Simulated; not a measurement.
# K3CaMn: a trial structure relaxed, part 2 of 3

Where does K3CaMn go from the start given, cubic perovskite type (Pm-3m, No. 221)?

DFT PBE, scalar-relativistic, plane waves, PAW. The steps go on from the part before.

### Step 4. Full relaxation

The input, input.yaml:

```yaml
crystal:
  lattice:
    - [6.6732417402, 0.0, 0.0]
    - [0.0, 6.6732417402, 0.0]
    - [0.0, 0.0, 6.6732417402]
  atoms:
    - { symbol: K, position: [0.0, 0.5, 0.5] }
    - { symbol: K, position: [0.5, 0.0, 0.5] }
    - { symbol: K, position: [0.5, 0.5, 0.0] }
    - { symbol: Ca, position: [0.0, 0.0, 0.0] }
    - { symbol: Mn, position: [0.5, 0.5, 0.5], spin: 4.91 }
basis:
  ecutwfc: 420
kpoints:
  mp_grid: { grid: [6, 6, 6] }
hamiltonian:
  xc: pbe
scf:
  occupations: { method: gaussian, width: 0.1 }
output:
  forces: true
  stress: true
  eigenvalues: true
  populations: true
magnetization:
  spin_polarized: true
relax:
  adjacent_minimum: "off"
  f_tol: 0.01
  max_steps: 80
  cell: { stress_tol: 0.05 }
```

Started as:

```
dft run input.yaml --threads 1 --pin off --max-ram 2560MiB --backend cpu --events-out ev --progress --plain --runs-dir out
```

Log:

```text
Warning: RAYON_NUM_THREADS=1 ignored (pool sized by the plan → 1); use --threads N
Engine: dft, aarch64-unknown-linux-gnu
Pseudopotentials: kind: paw
Pseudopotential: K, paw, valence charge 9, recommended cutoff 420 eV (normal), K.paw
Pseudopotential: Ca, paw, valence charge 10, recommended cutoff 420 eV (normal), Ca.paw
Pseudopotential: Mn, paw, valence charge 15, recommended cutoff 420 eV (normal), Mn.paw
Functional definition: PBE
  parameter kappa = 0.804
  parameter beta = 0.06672455060314922
  exchange = pbe_x(kappa = kappa, mu = beta*pi^2/3)
  correlation = pbe_c(beta = beta)
Crystal: 5 atoms, lattice volume = 297.174 Å³
Basis set: ecut = 420 eV, 5743 PW (Γ), exchange–correlation on 90×90×90 points (8 copies of the dense FFT grid, shifted against one another)
Bands: 35, of which v1, the nominal top of the filled ones, is band 26 counted from 1 (25 counted from 0)
Symmetry: 48 space group operations
Space group: Pm-3m (ITA 221), of the structure as read, at distance tolerance 6.7e-5 Å
Magnetic group: BNS 221.92 (UNI 1594), of the structure as read, at distance tolerance 6.7e-5 Å
k-points: 20 of 216
Non-local potential: K, projectors of the file, l = 0: 3, l = 1: 2, l = 2: 2
Non-local potential: Ca, projectors of the file, l = 0: 3, l = 1: 2, l = 2: 2
Non-local potential: Mn, projectors of the file, l = 0: 3, l = 1: 2, l = 2: 3, l = 3: 1
PAW form: soft (Blöchl's): semilocal exchange-correlation on the pseudo side does not see the compensation charge
PAW one-centre angular grid: K, 110 points (default); XC on 64 Gauss nodes
PAW one-centre angular grid: Ca, 110 points (default); XC on 64 Gauss nodes
PAW one-centre angular grid: Mn, 590 points (default); XC on 64 Gauss nodes
Initial density: superposition of atomic densities (chi_scale 0.1, normalization cell, long waves kept (reshape's long-wave potential 0.01 eV rms))
Starting moments: Σ|m| = 4.91 μB on 1 of 5 sites
Initial wavefunctions: pseudopotential atomic-orbital guess
Functional: x = pbe(κ = 0.804, μ = 0.2195149727645171), c = pbe(β = 0.06672455060314922)
iter 1 solved again at ethr=2.50e-3 eV; its pass at ethr=3.10e-3 eV (dr2=1.30e0 eV) is discarded
SCF iter   1: F=—  HF=-10325.399331 eV  |F-HF|=—  |Δ(HF+E_count)|=         —  Δρ=1.06e-2 (↑1.06e-2 ↓5.96e-3)  dr2=1.33e0  dr2_m=2.71e-2  M=5.043 μB ∫|m|=5.126 μB  β_m=0.30  ethr=2.50e-3  ⟨swp⟩=1.0  Hψ=8920  notcnv=0
Mixer restart at iter 1: flushing history
preconditioner: auto → Kerker (q_TF=auto, 2.040 Å⁻¹)  [metal: Δε(μ)=0.017 eV  Ē_g=2.907 eV  σ=0.100 eV  W_gap=0.10  n_scr=32 (ndim 8)  ℏωp=7.5 eV  f_vac=0.000  D(μ)=5.74/eV (n_scr^D=26)]
spin=Collinear: Kerker preconditioning applied to the charge; magnetization (m = ρ↑ − ρ↓) channel mixes plain (no charge-response kernel on spin).
SCF iter   2: F=—  HF=-10325.137211 eV  |F-HF|=—  |Δ(HF+E_count)|=   2.62e-1  Δρ=3.87e-3 (↑3.62e-3 ↓3.87e-3)  dr2=4.06e-1  dr2_m=1.62e-3  M=5.034 μB ∫|m|=5.148 μB  β_m=0.41  ethr=2.50e-3  ⟨swp⟩=2.7  Hψ=2096  notcnv=0
SCF iter   3: F=—  HF=-10325.054368 eV  |F-HF|=—  |Δ(HF+E_count)|=   8.28e-2  Δρ=2.05e-3 (↑2.05e-3 ↓1.74e-3)  dr2=5.12e-2  dr2_m=3.15e-4  M=4.980 μB ∫|m|=5.149 μB  β_m=0.57  ethr=7.81e-4  ⟨swp⟩=2.9  Hψ=2252  notcnv=0  defer=33
SCF iter   4: F=—  HF=-10325.115770 eV  |F-HF|=—  |Δ(HF+E_count)|=         —  Δρ=2.75e-3 (↑6.07e-4 ↓2.75e-3)  dr2=2.54e-2  dr2_m=6.27e-3  M=4.867 μB ∫|m|=5.089 μB  β_m=0.57  ethr=9.86e-5  ⟨swp⟩=2.1  Hψ=2696  notcnv=0  defer=45
Mixer restart at iter 4: flushing history
SCF iter   5: F=—  HF=-10325.170635 eV  |F-HF|=—  |Δ(HF+E_count)|=   5.49e-2  Δρ=2.71e-3 (↑1.26e-3 ↓2.71e-3)  dr2=2.27e-2  dr2_m=1.03e-2  M=4.799 μB ∫|m|=5.044 μB  β_m=0.79  ethr=4.88e-5  ⟨swp⟩=2.0  Hψ=2155  notcnv=0  defer=50
SCF iter   6: F=—  HF=-10325.210305 eV  |F-HF|=—  |Δ(HF+E_count)|=   3.97e-2  Δρ=2.52e-3 (↑1.34e-3 ↓2.52e-3)  dr2=2.34e-2  dr2_m=9.55e-3  M=4.735 μB ∫|m|=4.998 μB  β_m=0.13  ethr=4.36e-5  ⟨swp⟩=2.0  Hψ=1876  notcnv=0  defer=52
SCF iter   7: F=—  HF=-10325.217380 eV  |F-HF|=—  |Δ(HF+E_count)|=   7.07e-3  Δρ=1.88e-3 (↑5.66e-4 ↓1.88e-3)  dr2=1.33e-2  dr2_m=3.88e-3  M=4.719 μB ∫|m|=4.984 μB  β_m=0.60  ethr=4.36e-5  ⟨swp⟩=1.9  Hψ=1629  notcnv=0  defer=52
SCF iter   8: F=—  HF=-10325.257831 eV  |F-HF|=—  |Δ(HF+E_count)|=   4.05e-2  Δρ=5.29e-4 (↑2.20e-4 ↓5.29e-4)  dr2=6.03e-4  dr2_m=2.83e-4  M=4.581 μB ∫|m|=4.889 μB  β_m=0.81  ethr=2.56e-5  ⟨swp⟩=3.0  Hψ=3001  notcnv=0  defer=66
SCF iter   9: F=-10325.259738 eV  HF=-10325.259316 eV  |F-HF|=4.22e-4  |Δ(HF+E_count)|=   1.48e-3  Δρ=5.79e-4 (↑1.23e-4 ↓5.79e-4)  dr2=4.21e-4  dr2_m=2.32e-4  M=4.540 μB ∫|m|=4.863 μB  β_m=0.91  ethr=1.16e-6  ⟨swp⟩=2.9  Hψ=3038  notcnv=0  defer=58
SCF iter  10: F=-10325.260566 eV  HF=-10325.260354 eV  |F-HF|=2.12e-4  |Δ(HF+E_count)|=   1.04e-3  Δρ=3.60e-4 (↑5.80e-5 ↓3.60e-4)  dr2=1.45e-4  dr2_m=8.66e-5  M=4.550 μB ∫|m|=4.877 μB  β_m=0.95  ethr=8.09e-7  ⟨swp⟩=2.4  Hψ=2532  notcnv=0  defer=58
SCF iter  11: F=-10325.260825 eV  HF=-10325.260757 eV  |F-HF|=6.78e-5  |Δ(HF+E_count)|=   4.04e-4  Δρ=2.77e-4 (↑1.25e-4 ↓2.77e-4)  dr2=9.66e-5  dr2_m=7.66e-5  M=4.541 μB ∫|m|=4.876 μB  β_m=0.77  ethr=2.78e-7  ⟨swp⟩=2.0  Hψ=2503  notcnv=0  defer=58
SCF iter  12: F=-10325.260940 eV  HF=-10325.260901 eV  |F-HF|=3.88e-5  |Δ(HF+E_count)|=   1.43e-4  Δρ=2.42e-4 (↑5.98e-5 ↓2.42e-4)  dr2=6.59e-5  dr2_m=3.82e-5  M=4.523 μB ∫|m|=4.872 μB  β_m=0.81  ethr=1.86e-7  ⟨swp⟩=3.0  Hψ=2718  notcnv=0  defer=58
SCF iter  13: F=-10325.261029 eV  HF=-10325.261027 eV  |F-HF|=1.54e-6  |Δ(HF+E_count)|=   1.27e-4  Δρ=6.07e-5 (↑2.14e-5 ↓6.07e-5)  dr2=5.58e-6  dr2_m=2.49e-6  M=4.529 μB ∫|m|=4.874 μB  β_m=0.90  ethr=1.27e-7  ⟨swp⟩=2.1  Hψ=2513  notcnv=0  defer=58
SCF iter  14: F=-10325.261035 eV  HF=-10325.261035 eV  |F-HF|=3.69e-7  |Δ(HF+E_count)|=   7.42e-6  Δρ=1.83e-5 (↑5.42e-6 ↓1.83e-5)  dr2=3.73e-7  dr2_m=2.38e-7  M=4.530 μB ∫|m|=4.874 μB  β_m=0.95  ethr=1.07e-8  ⟨swp⟩=2.1  Hψ=2518  notcnv=0  defer=58
SCF iter  15: F=-10325.261036 eV  HF=-10325.261036 eV  |F-HF|=2.28e-8  |Δ(HF+E_count)|=   6.94e-7  Δρ=6.75e-6 (↑3.85e-6 ↓6.75e-6)  dr2=8.62e-8  dr2_m=3.79e-8  M=4.529 μB ∫|m|=4.874 μB  β_m=0.98  ethr=7.17e-10  ⟨swp⟩=2.0  Hψ=2506  notcnv=0  defer=58
SCF iter  16: F=-10325.261036 eV  HF=-10325.261036 eV  |F-HF|=5.19e-8  |Δ(HF+E_count)|=   1.00e-7  Δρ=5.22e-6 (↑7.62e-7 ↓5.22e-6)  dr2=8.62e-8  dr2_m=2.25e-8  M=4.530 μB ∫|m|=4.874 μB  ethr=1.66e-10  ⟨swp⟩=7.8  Hψ=5339  notcnv=0
at 1 of the mixer's solves, the last at iteration 8, it left a direction of its history that read negative out of its fit and stepped the other way along it
SCF 1 converged in 16 iterations: F = -10325.261036 eV  dr2 = 8.62e-8
relax step   1: F+E_penalty+E_count = -10325.26103560 eV  Δ(F+E_penalty+E_count) = +0.000e0 eV  max|allowed force component| = 1.767e-28 eV/Å  Δτ_max = 0.0000 Å  P = +0.167 GPa  Ω = 297.174 Å³  (16 SCF iters, dr2 threshold 1.00e-7 eV, accepted)
[... 14 lines left out ...]
relax step   2: F+E_penalty+E_count = -10325.26240991 eV  Δ(F+E_penalty+E_count) = -1.374e-3 eV  max|allowed force component| = 6.164e-29 eV/Å  Δτ_max = 0.0000 Å  P = +0.137 GPa  Ω = 298.679 Å³  energy of the carried Pulay correction = -4.944e-5 eV  (6 SCF iters, dr2 threshold 6.94e-8 eV, accepted)
[... 14 lines left out ...]
relax step   3: F+E_penalty+E_count = -10325.26526933 eV  Δ(F+E_penalty+E_count) = -2.859e-3 eV  max|allowed force component| = 4.752e-29 eV/Å  Δτ_max = 0.0000 Å  P = +0.005 GPa  Ω = 305.777 Å³  energy of the carried Pulay correction = -2.793e-4 eV  (8 SCF iters, dr2 threshold 4.68e-8 eV, accepted)
[... 17 lines left out ...]
relax step   4: F+E_penalty+E_count = -10325.26554144 eV  Δ(F+E_penalty+E_count) = -2.721e-4 eV  max|allowed force component| = 2.745e-29 eV/Å  Δτ_max = 0.0000 Å  P = +0.005 GPa  Ω = 305.777 Å³  stress off target by 4.89e-3 GPa  SCF on the basis re-selected at this cell (its energy is not comparable with the rows above)  (10 SCF iters)
basis re-selected at this cell: Δ(F+E_penalty+E_count) = -2.721e-4 eV, ΔP = -0.000 GPa vs the last step (what re-selecting the basis moved, of the pressure what is left beyond the Pulay correction that the steps carried, after the strain that the cell walked since its last selection, with what the two solves' SCF thresholds leave and, on support functions, any second-order correction that the steps lacked; it is no measure of the basis error at this ecutwfc). The dense FFT grid was sized anew with the basis: this SCF ran on 48×48×48 points, the steps before it on 45×45×45, so part of this shift can come from that change (see relax.cell in the input reference). This SCF's stress stands 4.89e-3 GPa from its target on what of the cell is left free (relax.cell.stress_tol is 5.00e-2 GPa) and its largest allowed force component is 2.75e-29 eV/Å (relax.f_tol is 1.00e-2 eV/Å): within both
SCF converged after 10 iterations
Magnetization: 4.5558 μB (28.2779 up, 23.7221 down)
Absolute magnetization: 4.8829 μB (∫|ρ↑−ρ↓|, with the PAW one-centre terms)
Spin contamination: 0.2471 ħ² per cell (⟨S²⟩ above its minimum at these occupations)
Per-site moments (μB) at R_I (Å): [(0.003817310066125878, 1.3895125226425455), (0.0038173100661247957, 1.3895125226425455), (0.003817310066124718, 1.3895125226425455), (-0.031731359940458885, 1.9650674546083402), (4.496176218436455, 1.3895125226425455)]
Free energy (F): -10325.265541 eV
Harris-Foulkes:  -10325.265541 eV  (|F-HF|=1.09e-11)
Internal energy: -10325.209191 eV  (E = F + TS)
E sigma→0 (E₀):  -10325.237366 eV
Entropy (-TS):   -0.056350 eV (-11.270 meV/atom)
Fermi energy:    2.298711 eV
--- Per-component energies (eV) ---
  E_band       = -1053.610676
  E_kinetic    = 1326.609498
  E_local      = -6822.858425  (includes V_loc(G=0)·N_el)
  E_nonlocal   = 356.132825
  E_hartree    = 2671.357618
  E_xc         = -644.810840
  E_vxc        = -795.850964  (∫ρ·V_xc dr)
  E_paw        = -4510.475594  (= ΣΔE_a)
  E_vpaw       = -460.359093  (= ΣTr[D̂ρ^β])
  E_aug_tail   = -0.000025  (compensation charges beyond the density's cutoff)
  E_ewald      = -2701.164249
  E_smearing   = -0.056350  (= −TS)
  E_closure    = 0.000000  (closes the sum)
  Σ components = -10325.265541   (vs F -10325.265541, Δ=0.00e0)
--- Forces (eV/Å), atoms counted from 1 ---
  atom   1  K      0.00000000     0.00000000    -0.00000000
  atom   2  K      0.00000000    -0.00000000     0.00000000
  atom   3  K     -0.00000000     0.00000000     0.00000000
  atom   4  Ca     0.00000000     0.00000000     0.00000000
  atom   5  Mn    -0.00000000     0.00000000    -0.00000000
  max |Σ_I F_I| component: 4.40e-29 eV/Å
--- Stress (GPa, compression-positive) ---
        0.004893       0.000000      -0.000000
        0.000000       0.004893       0.000000
       -0.000000       0.000000       0.004893
  P = ⅓ Tr σ = 0.0049 GPa (0.049 kbar)
--- Band table (eV; the first three rows and the last of 40) ---
  k-point 0 ↑: bands = ["-79.9144", "-48.6708", "-48.6708", "-48.6708", "-41.4793", "-29.2182", "-29.2148", "-29.2148", "-22.4092", "-22.4092", "-22.4092", "-12.7486", "-12.7486", "-12.7486", "-12.7031", "-12.7031", "-12.7031", "-12.6970", "-12.6970", "-12.6970", "-1.2065", "-1.2065", "-1.0754", "-1.0725", "-1.0725", "-1.0725", "1.0065", "2.8586", "2.8586", "2.9319", "2.9319", "2.9319", "3.4090", "3.4090", "3.4090"]
[... 3 lines left out ...]
--- Relaxed structure (3 steps of the walk, 3 accepted, 1 SCFs on fresh bases) ---
  F+E_penalty+E_count = -10325.26554144 eV   max|allowed force component| = 2.745e-29 eV/Å   (the final SCF, on the basis selected at the relaxed cell)
  cell:  # Å, volume = 305.7775 Å³
    - [6.7370304128123415, 2.1305600009783797e-33, -6.2592723192585165e-34]
    - [2.0663623361654717e-33, 6.7370304128123415, 5.135813185032629e-34]
    - [-5.938283995193977e-34, 5.135813185032629e-34, 6.7370304128123415]
  atoms:
    - { symbol: K, position: [-2.0322591654190045e-35, 0.5, 0.5] }
    - { symbol: K, position: [0.5, 1.5452384781370995e-35, 0.5] }
    - { symbol: K, position: [0.5, 0.5, -1.0221421852404925e-36] }
    - { symbol: Ca, position: [5.573681203250519e-35, -5.271547998706215e-35, 6.268136628454045e-36] }
    - { symbol: Mn, position: [0.5, 0.5, 0.5] }
--- Löwdin populations: 5 sites ---
  site symbol       q [e]    m [muB]
     0      K      9.0236    -0.0015
     1      K      9.0236    -0.0015
     2      K      9.0236    -0.0015
     3     Ca      9.4466    -0.0085
     4     Mn     14.9150     4.6629
  spilling = 0.010918 (of n_electrons = 52.000000)
```

It took 97 s on 1 thread of Arm Neoverse V2, shared host; peak memory 0.73 GiB.

Step by step:

```csv
step,E - E(step 1) (eV/cell),largest force component (eV/Å),pressure (GPa),volume (Å³)
1,0.0000,0.0000,0.17,297.17
2,-0.0014,0.0000,0.14,298.68
3,-0.0042,0.0000,0.01,305.78
4,-0.0045,0.0000,0.00,305.78
```

Step 1 is the start. Step 4 repeats the geometry before it on a plane-wave basis chosen anew for that cell, so its energy need not be comparable with the rows above.

|  | before | after | change |
| --- | --- | --- | --- |
| a (Å) | 6.673 | 6.737 | +1.0 % |
| b (Å) | 6.673 | 6.737 | +1.0 % |
| c (Å) | 6.673 | 6.737 | +1.0 % |
| volume (Å³/atom) | 59.43 | 61.16 | +2.9 % |
| shortest distance (Å) | 3.337 | 3.369 | +1.0 % |
| space group (0.01 Å) | Pm-3m | Pm-3m | same |

Forces and stress were held to the start's 48 operations: a distortion of lower symmetry was not tested.

Per atom:

| atom | moment in the atom's sphere (μB) | Löwdin electrons |
| --- | --- | --- |
| K1 | 0.00 | 9.02 |
| K2 | 0.00 | 9.02 |
| K3 | 0.00 | 9.02 |
| Ca4 | -0.03 | 9.45 |
| Mn5 | 4.50 | 14.92 |

The Löwdin counts miss 0.57 of the 52 electrons, which the atomic orbitals do not span, so they are no charges.

[end of part 2 of 3]
